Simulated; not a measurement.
This script makes vertical spin-state energies of CH4AlFS, SMILES [F][AlH][CH2]S with the program's Python interface.

The script, `spin.py`:
```python
"""Gap between spin states of CH4AlFS at one geometry."""

import dft as az

GEOMETRY = """
F    -2.16270    0.62370   -1.35870
Al   -0.56800    1.10160   -0.78670
C     0.44790   -0.18470    0.29980
S    -0.41510   -1.69040    0.55060
H     0.06280    2.52100   -1.16660
H     0.70740    0.28710    1.29750
H     1.45530   -0.42760   -0.20540
H     0.56450   -2.28780    1.31350
"""

system = az.Crystal.molecule()
for line in GEOMETRY.strip().splitlines():
    symbol, *xyz = line.split()
    system = system.atom(symbol, [float(v) for v in xyz])

calc = system.calculation()
calc = calc.basis(gaussian="aug-cc-pVDZ").functional("pbe0")
found = {}
for unpaired in [0, 2]:
    rep = calc.spin("collinear", total=unpaired).run().report
    s = unpaired / 2
    found[unpaired] = rep["free_energy_ev"]
    print(f"2S+1 = {unpaired + 1}: E = {found[unpaired]:.5f} eV, <S^2> = {abs(rep['mean_field']['state']['spin_squared']):.3f} (pure state {s * (s + 1):.2f})")
lowest = min(found, key=found.get)
for unpaired, e in found.items():
    print(f"multiplicity {unpaired + 1}: {(e - found[lowest]):.3f} eV above the lowest")
```

Which spin state is lowest at this geometry, and how far above lie the others?

In order: multiplicity 1 (+0.00 eV) and multiplicity 3 (+4.66 eV), all at the one geometry.

The output:

```console
$ python spin.py
2S+1 = 1: E = -21242.61969 eV, <S^2> = 0.000 (pure state 0.00)
2S+1 = 3: E = -21237.96057 eV, <S^2> = 2.006 (pure state 2.00)
multiplicity 1: 0.000 eV above the lowest
multiplicity 3: 4.659 eV above the lowest
```

Caveats:
- Total energies depend on the basis set; only differences at equal settings carry meaning.
- The geometry is a force-field or estimated start, not a minimum of this method, and the basis set is short of its limit. All parts are taken at fixed geometry, without zero-point energy.
- Wall time of the script: 40 s on 1 thread of Arm Neoverse V1, with other jobs on the host, peak memory 0.5 GiB.
